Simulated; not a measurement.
# TaTl2: a trial structure relaxed, part 3 of 3

Aim: relax TaTl2 from this start, CaC2 type (I4/mmm, No. 139), and see where it ends.

DFT PBE, scalar-relativistic, plane waves, PAW. Earlier steps stand in the parts before.

### 4 Relaxing cell and atoms

Contents of input.yaml:

```yaml
crystal:
  lattice:
    - [-1.5190713072, 1.5190713072, 7.8079983342]
    - [1.5190713072, -1.5190713072, 7.8079983342]
    - [1.5190713072, 1.5190713072, -7.8079983342]
  atoms:
    - { symbol: Ta, position: [0.0, 0.0, 0.0] }
    - { symbol: Tl, position: [0.6522472964, 0.6522472964, 0.0] }
    - { symbol: Tl, position: [0.3477527036, 0.3477527036, 0.0] }
basis:
  ecutwfc: 420
kpoints:
  mp_grid: { grid: [22, 22, 22] }
hamiltonian:
  xc: pbe
scf:
  occupations: { method: gaussian, width: 0.1 }
output:
  forces: true
  stress: true
  eigenvalues: true
relax:
  adjacent_minimum: "off"
  f_tol: 0.01
  max_steps: 80
  cell: { stress_tol: 0.05 }
```

Started as:

```
$ dft run input.yaml --threads 1 --pin off --max-ram 2560MiB --backend cpu --events-out ev --progress --plain --runs-dir out
```

The log of the run:

```text
Warning: RAYON_NUM_THREADS=1 ignored (pool sized by the plan → 1); use --threads N
basis.fft_grid_basis auto: the FFT boxes are laid along the combinations [[1, 0, 1], [0, 1, 1], [0, 0, 1]] of the cell's own vectors, 3.038, 3.038 and 8.098 Å long. The dense box has 24×24×60 points. Along the cell's own vectors, as sized, it would have 60×60×60, 6.25 times as many. Of the 16 symmetry operations that the crystal satisfies within crystal.symmetry.tolerance (time reversal apart; of a slab, those that keep its plane) the dense box along the cell's own vectors carries 16, and the one as laid loses 12 of those. basis.fft_grid_basis: typed keeps the cell's own vectors: state it where this run's energies or levels are differenced outside the engine with another run's, or held beside a run that keeps those vectors.
Engine: dft, x86_64-unknown-linux-gnu
Pseudopotentials: kind: paw
Pseudopotential: Ta, paw, valence charge 13, recommended cutoff 420 eV (normal), Ta.paw
Pseudopotential: Tl, paw, valence charge 13, recommended cutoff 420 eV (normal), Tl.paw
Functional definition: PBE
  parameter kappa = 0.804
  parameter beta = 0.06672455060314922
  exchange = pbe_x(kappa = kappa, mu = beta*pi^2/3)
  correlation = pbe_c(beta = beta)
Crystal: 3 atoms, lattice volume = 72.070 Å³
Basis set: ecut = 420 eV, 1407 PW (Γ), FFT grids on a1+a3, a2+a3, a3, exchange–correlation on 48×48×120 points (8 copies of the dense FFT grid, shifted against one another)
Bands: 24, of which v1, the nominal top of the filled ones, is band 20 counted from 1 (19 counted from 0)
Symmetry: 16 space group operations
Space group: I4/mmm (ITA 139), of the structure as read, at distance tolerance 4.2e-5 Å
k-points: 834 of 10648
Non-local potential: Ta, projectors of the file, l = 0: 3, l = 1: 2, l = 2: 2, l = 3: 1
Non-local potential: Tl, projectors of the file, l = 0: 2, l = 1: 2, l = 2: 2, l = 3: 1
PAW form: soft (Blöchl's): semilocal exchange-correlation on the pseudo side does not see the compensation charge
PAW one-centre angular grid: Ta, 590 points (default); XC on 64 Gauss nodes
PAW one-centre angular grid: Tl, 590 points (default); XC on 64 Gauss nodes
Initial density: superposition of atomic densities (neutral atoms: chi_scale 0, normalization atom), corrected by the library's trained network
Initial wavefunctions: pseudopotential atomic-orbital guess
Functional: x = pbe(κ = 0.804, μ = 0.2195149727645171), c = pbe(β = 0.06672455060314922)
SCF iter   1: F=—  HF=-32818.480439 eV  |F-HF|=—  |Δ(HF+E_count)|=         —  Δρ=3.32e-3  dr2=1.05e-2  ethr=1.77e-3  ⟨swp⟩=5.4  Hψ=92457  notcnv=0
preconditioner: auto → Kerker (q_TF=auto, 2.463 Å⁻¹)  [metal: Δε(μ)=0.001 eV  Ē_g=10.604 eV  σ=0.100 eV  W_gap=0.00  n_scr=22 (ndim 8)  ℏωp=24.4 eV  f_vac=0.000  D(μ)=3.67/eV (n_scr^D=42)]
SCF iter   2: F=—  HF=-32818.479600 eV  |F-HF|=—  |Δ(HF+E_count)|=   8.39e-4  Δρ=1.98e-3  dr2=5.40e-3  ethr=2.68e-5  ⟨swp⟩=1.0  Hψ=26744  notcnv=0
SCF iter   3: F=—  HF=-32818.478957 eV  |F-HF|=—  |Δ(HF+E_count)|=   6.43e-4  Δρ=3.47e-4  dr2=2.41e-4  ethr=1.38e-5  ⟨swp⟩=2.3  Hψ=26576  notcnv=0
SCF iter   4: F=—  HF=-32818.478924 eV  |F-HF|=—  |Δ(HF+E_count)|=   3.26e-5  Δρ=1.53e-4  dr2=4.85e-5  ethr=6.18e-7  ⟨swp⟩=2.2  Hψ=25540  notcnv=0
SCF iter   5: F=—  HF=-32818.478923 eV  |F-HF|=—  |Δ(HF+E_count)|=   1.46e-6  Δρ=3.80e-5  dr2=1.08e-6  ethr=1.24e-7  ⟨swp⟩=2.1  Hψ=23188  notcnv=0
SCF iter   6: F=-32818.478923 eV  HF=-32818.478923 eV  |F-HF|=1.40e-8  |Δ(HF+E_count)|=   2.02e-7  Δρ=1.07e-5  dr2=7.32e-8  ethr=2.56e-10  ⟨swp⟩=3.7  Hψ=86240  notcnv=0
SCF 1 converged in 6 iterations: F = -32818.478923 eV  dr2 = 7.32e-8
relax step   1: F+E_penalty+E_count = -32818.47892300 eV  Δ(F+E_penalty+E_count) = +0.000e0 eV  max|allowed force component| = 1.106e-2 eV/Å  Δτ_max = 0.0000 Å  P = +0.388 GPa  Ω = 72.070 Å³  (6 SCF iters, dr2 threshold 1.00e-7 eV, accepted)
Crystal: 3 atoms, lattice volume = 72.747 Å³
Basis set: ecut = 420 eV, 1453 PW (Γ), FFT grids on a1+a3, a2+a3, a3, exchange–correlation on 48×48×120 points (8 copies of the dense FFT grid, shifted against one another)
Initial density: handed on by an earlier stage of this run
Initial wavefunctions: those handed on with the density
iter 1 solved again at ethr=6.57e-6 eV; its pass at ethr=3.10e-3 eV (dr2=2.56e-3 eV) is discarded
SCF iter   1: F=—  HF=-32818.481131 eV  |F-HF|=—  |Δ(HF+E_count)|=         —  Δρ=9.79e-4  dr2=2.40e-3  ethr=6.57e-6  ⟨swp⟩=1.8  Hψ=111302  notcnv=0
preconditioner: auto → Kerker (q_TF=auto, 2.459 Å⁻¹)  [metal: Δε(μ)=0.001 eV  Ē_g=10.563 eV  σ=0.100 eV  W_gap=0.01  n_scr=22 (ndim 8)  ℏωp=24.2 eV  f_vac=0.000  D(μ)=3.69/eV (n_scr^D=42)]
SCF iter   2: F=—  HF=-32818.480852 eV  |F-HF|=—  |Δ(HF+E_count)|=   2.79e-4  Δρ=5.31e-4  dr2=6.70e-4  ethr=6.15e-6  ⟨swp⟩=1.0  Hψ=20024  notcnv=0
SCF iter   3: F=—  HF=-32818.480725 eV  |F-HF|=—  |Δ(HF+E_count)|=   1.27e-4  Δρ=1.00e-4  dr2=3.10e-5  ethr=1.72e-6  ⟨swp⟩=1.7  Hψ=21084  notcnv=0
SCF iter   4: F=—  HF=-32818.480720 eV  |F-HF|=—  |Δ(HF+E_count)|=   4.80e-6  Δρ=3.75e-5  dr2=1.69e-6  ethr=7.95e-8  ⟨swp⟩=1.9  Hψ=21747  notcnv=0
SCF iter   5: F=-32818.480720 eV  HF=-32818.480720 eV  |F-HF|=5.93e-8  |Δ(HF+E_count)|=   3.27e-7  Δρ=7.71e-6  dr2=9.67e-8  ethr=7.69e-10  ⟨swp⟩=5.3  Hψ=83552  notcnv=0
SCF 2 converged in 5 iterations: F = -32818.480720 eV  dr2 = 9.67e-8
relax step   2: F+E_penalty+E_count = -32818.48071994 eV  Δ(F+E_penalty+E_count) = -1.797e-3 eV  max|allowed force component| = 8.233e-3 eV/Å  Δτ_max = 0.0045 Å  P = -0.470 GPa  Ω = 72.747 Å³  energy of the carried Pulay correction = -2.318e-4 eV  (5 SCF iters, dr2 threshold 3.00e-7 eV, accepted)
Crystal: 3 atoms, lattice volume = 72.248 Å³
Basis set: ecut = 420 eV, 1429 PW (Γ), FFT grids on a1+a3, a2+a3, a3, exchange–correlation on 48×48×120 points (8 copies of the dense FFT grid, shifted against one another)
iter 1 solved again at ethr=6.15e-6 eV; its pass at ethr=3.10e-3 eV (dr2=2.40e-3 eV) is discarded
SCF iter   1: F=—  HF=-32818.481854 eV  |F-HF|=—  |Δ(HF+E_count)|=         —  Δρ=7.40e-4  dr2=2.49e-3  ethr=6.15e-6  ⟨swp⟩=2.7  Hψ=103588  notcnv=0
preconditioner: auto → Kerker (q_TF=auto, 2.462 Å⁻¹)  [metal: Δε(μ)=0.001 eV  Ē_g=10.560 eV  σ=0.100 eV  W_gap=0.01  n_scr=22 (ndim 8)  ℏωp=24.3 eV  f_vac=0.000  D(μ)=3.76/eV (n_scr^D=42)]
SCF iter   2: F=—  HF=-32818.481621 eV  |F-HF|=—  |Δ(HF+E_count)|=   2.33e-4  Δρ=3.03e-4  dr2=4.26e-4  ethr=6.15e-6  ⟨swp⟩=1.5  Hψ=20666  notcnv=0
SCF iter   3: F=—  HF=-32818.481569 eV  |F-HF|=—  |Δ(HF+E_count)|=   5.18e-5  Δρ=9.60e-5  dr2=3.12e-5  ethr=1.09e-6  ⟨swp⟩=1.6  Hψ=20718  notcnv=0
SCF iter   4: F=—  HF=-32818.481563 eV  |F-HF|=—  |Δ(HF+E_count)|=   6.30e-6  Δρ=2.84e-5  dr2=9.61e-7  ethr=8.01e-8  ⟨swp⟩=1.8  Hψ=21323  notcnv=0
SCF iter   5: F=-32818.481562 eV  HF=-32818.481563 eV  |F-HF|=1.08e-7  |Δ(HF+E_count)|=   3.07e-7  Δρ=7.29e-6  dr2=1.47e-7  ethr=7.69e-10  ⟨swp⟩=4.8  Hψ=76114  notcnv=0
SCF 3 converged in 5 iterations: F = -32818.481562 eV  dr2 = 1.47e-7
relax step   3: F+E_penalty+E_count = -32818.48156245 eV  Δ(F+E_penalty+E_count) = -8.425e-4 eV  max|allowed force component| = 2.020e-2 eV/Å  Δτ_max = 0.0026 Å  P = +0.018 GPa  Ω = 72.248 Å³  energy of the carried Pulay correction = -6.102e-5 eV  (5 SCF iters, dr2 threshold 3.00e-7 eV, accepted)
Crystal: 3 atoms, lattice volume = 72.220 Å³
iter 1 solved again at ethr=4.77e-8 eV; its pass at ethr=3.10e-3 eV (dr2=1.86e-5 eV) is discarded
SCF iter   1: F=—  HF=-32818.481686 eV  |F-HF|=—  |Δ(HF+E_count)|=         —  Δρ=1.84e-4  dr2=1.93e-5  ethr=4.77e-8  ⟨swp⟩=2.9  Hψ=103528  notcnv=0
preconditioner: auto → Kerker (q_TF=auto, 2.462 Å⁻¹)  [metal: Δε(μ)=0.002 eV  Ē_g=10.580 eV  σ=0.100 eV  W_gap=0.01  n_scr=22 (ndim 8)  ℏωp=24.3 eV  f_vac=0.000  D(μ)=3.72/eV (n_scr^D=42)]
SCF iter   2: F=—  HF=-32818.481683 eV  |F-HF|=—  |Δ(HF+E_count)|=   3.23e-6  Δρ=9.83e-5  dr2=4.41e-6  ethr=4.77e-8  ⟨swp⟩=1.5  Hψ=20532  notcnv=0
SCF iter   3: F=—  HF=-32818.481682 eV  |F-HF|=—  |Δ(HF+E_count)|=   6.80e-7  Δρ=1.87e-5  dr2=3.88e-7  ethr=1.13e-8  ⟨swp⟩=1.4  Hψ=20447  notcnv=0
SCF iter   4: F=—  HF=-32818.481682 eV  |F-HF|=—  |Δ(HF+E_count)|=   3.81e-8  Δρ=4.40e-6  dr2=3.49e-8  ethr=9.94e-10  ⟨swp⟩=1.9  Hψ=23986  notcnv=0
SCF iter   5: F=-32818.481682 eV  HF=-32818.481682 eV  |F-HF|=8.59e-9  |Δ(HF+E_count)|=  8.73e-11  Δρ=1.72e-6  dr2=1.08e-8  ethr=6.54e-11  ⟨swp⟩=4.0  Hψ=64488  notcnv=0
SCF 4 converged in 5 iterations: F = -32818.481682 eV  dr2 = 1.08e-8
relax step   4: F+E_penalty+E_count = -32818.48168215 eV  Δ(F+E_penalty+E_count) = -1.197e-4 eV  max|allowed force component| = 6.558e-3 eV/Å  Δτ_max = 0.0041 Å  P = -0.005 GPa  Ω = 72.220 Å³  energy of the carried Pulay correction = -5.141e-5 eV  (5 SCF iters, dr2 threshold 2.55e-8 eV, accepted)
Basis set: ecut = 420 eV, 1429 PW (Γ), FFT grids on a1+a3, a2+a3, a3, exchange–correlation on 48×48×108 points (8 copies of the dense FFT grid, shifted against one another)
Initial wavefunctions: pseudopotential atomic-orbital guess (no wavefunctions were taken with the density)
iter 1 solved again at ethr=7.07e-9 eV; its pass at ethr=3.10e-3 eV (dr2=2.76e-6 eV) is discarded
SCF iter   1: F=—  HF=-32818.481711 eV  |F-HF|=—  |Δ(HF+E_count)|=         —  Δρ=8.12e-5  dr2=1.35e-7  ethr=7.07e-9  ⟨swp⟩=3.6  Hψ=150294  notcnv=0
preconditioner: auto → Kerker (q_TF=auto, 2.462 Å⁻¹)  [metal: Δε(μ)=0.003 eV  Ē_g=10.578 eV  σ=0.100 eV  W_gap=0.01  n_scr=22 (ndim 8)  ℏωp=24.3 eV  f_vac=0.000  D(μ)=3.72/eV (n_scr^D=42)]
SCF iter   2: F=—  HF=-32818.481734 eV  |F-HF|=—  |Δ(HF+E_count)|=   2.27e-5  Δρ=4.13e-5  dr2=3.73e-8  ethr=3.46e-10  ⟨swp⟩=1.4  Hψ=22307  notcnv=0
SCF iter   3: F=—  HF=-32818.481739 eV  |F-HF|=—  |Δ(HF+E_count)|=   5.92e-6  Δρ=6.65e-7  dr2=6.04e-10  ethr=9.56e-11  ⟨swp⟩=2.2  Hψ=32980  notcnv=0
SCF iter   4: F=—  HF=-32818.481739 eV  |F-HF|=—  |Δ(HF+E_count)|=  4.37e-10  Δρ=1.86e-7  dr2=9.45e-11  ethr=1.55e-12  ⟨swp⟩=2.2  Hψ=25301  notcnv=0
SCF iter   5: F=-32818.481739 eV  HF=-32818.481739 eV  |F-HF|=7.28e-12  |Δ(HF+E_count)|=    0.00e0  Δρ=4.71e-8  dr2=8.10e-13  ethr=1.00e-12  ⟨swp⟩=5.7  Hψ=86674  notcnv=0
SCF 5 converged in 5 iterations: F = -32818.481739 eV  dr2 = 8.10e-13
relax step   5: F+E_penalty+E_count = -32818.48173948 eV  Δ(F+E_penalty+E_count) = -5.733e-5 eV  max|allowed force component| = 6.567e-3 eV/Å  Δτ_max = 0.0000 Å  P = -0.005 GPa  Ω = 72.220 Å³  stress off target by 2.99e-2 GPa  SCF on the basis re-selected at this cell (its energy is not comparable with the rows above)  (5 SCF iters)
basis re-selected at this cell: Δ(F+E_penalty+E_count) = -5.733e-5 eV, ΔP = -0.000 GPa vs the last step (what re-selecting the basis moved, of the pressure what is left beyond the Pulay correction that the steps carried, after the strain that the cell walked since its last selection, with what the two solves' SCF thresholds leave and, on support functions, any second-order correction that the steps lacked; it is no measure of the basis error at this ecutwfc). The dense FFT grid was sized anew with the basis: this SCF ran on 24×24×54 points, the steps before it on 24×24×60, so part of this shift can come from that change (see relax.cell in the input reference). This SCF's stress stands 2.99e-2 GPa from its target on what of the cell is left free (relax.cell.stress_tol is 5.00e-2 GPa) and its largest allowed force component is 6.57e-3 eV/Å (relax.f_tol is 1.00e-2 eV/Å): within both
SCF converged after 5 iterations
Free energy (F): -32818.481739 eV
Harris-Foulkes:  -32818.481739 eV  (|F-HF|=7.28e-12)
Internal energy: -32818.463125 eV  (E = F + TS)
E sigma→0 (E₀):  -32818.472432 eV
Entropy (-TS):   -0.018615 eV (-6.205 meV/atom)
Fermi energy:    13.182904 eV
--- Per-component energies (eV) ---
  E_band       = -97.317868
  E_kinetic    = 1034.370342
  E_local      = -2379.555109  (includes V_loc(G=0)·N_el)
  E_nonlocal   = 648.104154
  E_hartree    = 874.555738
  E_xc         = -677.765060
  E_vxc        = -486.081292  (∫ρ·V_xc dr)
  E_paw        = -28727.996215  (= ΣΔE_a)
  E_vpaw       = -663.267669  (= ΣTr[D̂ρ^β])
  E_aug_tail   = 0.000216  (compensation charges beyond the density's cutoff)
  E_ewald      = -3590.177191
  E_smearing   = -0.018615  (= −TS)
  E_closure    = -0.000000  (closes the sum)
  Σ components = -32818.481739   (vs F -32818.481739, Δ=0.00e0)
--- Forces (eV/Å), atoms counted from 1 ---
  atom   1  Ta    -0.00000000    -0.00000000     0.00000000
  atom   2  Tl     0.00000000     0.00000000     0.00656748
  atom   3  Tl     0.00000000     0.00000000    -0.00656748
  max |Σ_I F_I| component: 1.73e-18 eV/Å
--- Stress (GPa, compression-positive) ---
        0.007714       0.000000      -0.000000
        0.000000       0.007714       0.000000
        0.000000      -0.000000      -0.029904
  P = ⅓ Tr σ = -0.0048 GPa (-0.048 kbar)
--- Band table (eV; the first three rows and the last of 834) ---
  k-point 0: bands = ["-55.1099", "-21.7432", "-21.2956", "-21.2956", "0.8786", "0.9208", "1.2623", "1.3333", "1.9712", "1.9712", "2.0931", "2.0931", "2.2139", "2.2318", "2.9889", "5.0707", "7.7933", "11.3170", "12.0581", "15.0478", "15.0478", "15.3045", "16.9759", "19.2047"]
  k-point 1: bands = ["-55.1091", "-21.7414", "-21.3040", "-21.3033", "0.9058", "0.9479", "1.2882", "1.3573", "1.9600", "1.9636", "2.0698", "2.0846", "2.1975", "2.2143", "3.0604", "5.1165", "7.8994", "11.3792", "12.1240", "14.6980", "14.9551", "15.7174", "16.8294", "19.0116"]
  k-point 2: bands = ["-55.1066", "-21.7360", "-21.3284", "-21.3257", "0.9864", "1.0281", "1.3611", "1.4230", "1.9272", "1.9416", "2.0061", "2.0600", "2.1465", "2.1624", "3.2799", "5.2584", "8.2109", "11.5638", "12.3144", "14.3333", "14.6932", "16.2416", "16.3893", "18.5780"]
  k-point 833: bands = ["-55.1099", "-21.7432", "-21.2956", "-21.2956", "0.8733", "0.9262", "1.2384", "1.3581", "1.9825", "1.9825", "2.0813", "2.0813", "2.2149", "2.2309", "3.6349", "3.8333", "9.6004", "11.0070", "11.3160", "13.9055", "15.0890", "15.0890", "16.9760", "20.5817"]
--- Relaxed structure (4 steps of the walk, 4 accepted, 1 SCFs on fresh bases) ---
  F+E_penalty+E_count = -32818.48173948 eV   max|allowed force component| = 6.567e-3 eV/Å   (the final SCF, on the basis selected at the relaxed cell)
  cell:  # Å, volume = 72.2199 Å³
    - [-1.5280740811889963, 1.5280740811889963, 7.732285727191951]
    - [1.5280740811889963, -1.5280740811889963, 7.732285727191951]
    - [1.5280740811889963, 1.5280740811889963, -7.732285727191951]
  atoms:
    - { symbol: Ta, position: [1.485742731681814e-36, -2.0686904007097483e-35, -1.9201161275415668e-35] }
    - { symbol: Tl, position: [0.652054674713172, 0.652054674713172, -8.132982074934234e-37] }
    - { symbol: Tl, position: [0.34794532528682776, 0.34794532528682776, 4.5420259372347424e-36] }
```

Wall time 6.5 min (1 thread of Intel Xeon Platinum 8259CL at 2.50GHz (Skylake/Cascade Lake), shared host); peak memory 1.3 GiB.

Step by step:

| step | energy from step 1 (eV/cell) | largest force component (eV/Å) | pressure (GPa) | volume (Å³) |
| --- | --- | --- | --- | --- |
| 1 | 0.0000 | 0.0111 | 0.39 | 72.07 |
| 2 | -0.0018 | 0.0082 | -0.47 | 72.75 |
| 3 | -0.0026 | 0.0202 | 0.02 | 72.25 |
| 4 | -0.0028 | 0.0066 | 0.00 | 72.22 |
| 5 | -0.0028 | 0.0066 | 0.00 | 72.22 |

Step 1 is the start. Step 5 repeats the geometry before it on a plane-wave basis chosen anew for that cell, so its energy need not be comparable with the rows above.

Lengths and angles in the start's conventional setting:

|  | before | after | change |
| --- | --- | --- | --- |
| a (Å) | 3.038 | 3.056 | +0.6 % |
| b (Å) | 3.038 | 3.056 | +0.6 % |
| c (Å) | 15.616 | 15.465 | -1.0 % |
| volume (Å³/atom) | 24.02 | 24.07 | +0.2 % |
| shortest distance (Å) | 3.038 | 3.056 | +0.6 % |
| space group (0.01 Å) | I4/mmm | I4/mmm | same |

Forces and stress were held to the start's 16 operations: a distortion of lower symmetry was not tested.

### 5 Variant: mixing.algorithm anderson, mixing.beta 0.05, mixing.ndim 8

Contents of input.yaml:

```yaml
crystal:
  lattice:
    - [-1.5280740812, 1.5280740812, 7.7322857272]
    - [1.5280740812, -1.5280740812, 7.7322857272]
    - [1.5280740812, 1.5280740812, -7.7322857272]
  atoms:
    - { symbol: Ta, position: [0.0, 0.0, 0.0] }
    - { symbol: Tl, position: [0.6520546747, 0.6520546747, 0.0] }
    - { symbol: Tl, position: [0.3479453253, 0.3479453253, 0.0] }
basis:
  ecutwfc: 420
kpoints:
  mp_grid: { grid: [22, 22, 22] }
hamiltonian:
  xc: pbe
scf:
  occupations: { method: gaussian, width: 0.1 }
  mixing: { algorithm: anderson, beta: 0.05, ndim: 8 }
output:
  forces: true
  eigenvalues: true
  stress: true
```

Started as:

```
$ dft run input.yaml --threads 1 --pin off --max-ram 2560MiB --backend cpu --events-out ev --progress --plain --runs-dir out
```

The log of the run (excerpt; [...] marks lines left out):

```text
Warning: RAYON_NUM_THREADS=1 ignored (pool sized by the plan → 1); use --threads N
[...]
[... 4 set-up lines as earlier in the session ...]
[...]
Crystal: 3 atoms, lattice volume = 72.220 Å³
[...]
Fermi energy:    13.182838 eV
[...]
--- Forces (eV/Å), atoms counted from 1 ---
  atom   1  Ta     0.00000000     0.00000000     0.00000000
  atom   2  Tl     0.00000000     0.00000000     0.00659791
  atom   3  Tl    -0.00000000     0.00000000    -0.00659791
[...]
--- Stress (GPa, compression-positive) ---
        0.007621       0.000000       0.000000
        0.000000       0.007621      -0.000000
        0.000000      -0.000000      -0.029900
  P = ⅓ Tr σ = -0.0049 GPa (-0.049 kbar)
--- Band table (eV; the first three rows and the last of 834) ---
[... band rows left out ...]
[...]
```

It took 2.1 min on 1 thread of Intel Xeon Platinum 8259CL at 2.50GHz (Skylake/Cascade Lake), shared host; peak memory 1.2 GiB.

```tsv
run	ending	energy change	pressure (GPa)	gap (eV)	force (eV/Å)	cycles	time
step 4	converged	0	0.0	0.00	0.01	-	6.5 min
variant	converged	0.0 meV/atom	0.0	0.00	0.01	12	2.1 min
```

Same state: the changed mixing leaves the energy within 0.5 meV/atom.

### 6 Results

This closing draws on all 3 parts. Changes of volume or cell count from the first structure of part 1.

Formation energies count from the elements, computed with the same settings in runs not shown here.

```
                          quantity                                                                       value
               cell (conventional)  a = 3.056 Å, b = 3.056 Å, c = 15.465 Å, α = 90.00°, β = 90.00°, γ = 90.00°
                       space group                                                            I4/mmm (No. 139)
                            volume                                                               24.07 Å³/atom
                   gap on the mesh                                                                none (metal)
formation energy from the elements                                                              +0.693 eV/atom
```

In words: The space group stayed I4/mmm, and from the first guess the volume went from 26.28 to 24.07 Å³/atom. The formation energy of +0.69 eV/atom is positive, so the elements lie lower than this structure; another structure of the compound can lie lower. Spin-orbit coupling is left out for Ta, Tl. Where forces pass 15 eV/Å atoms stand far too close, the PAW spheres overlap strongly and those numbers are rough.
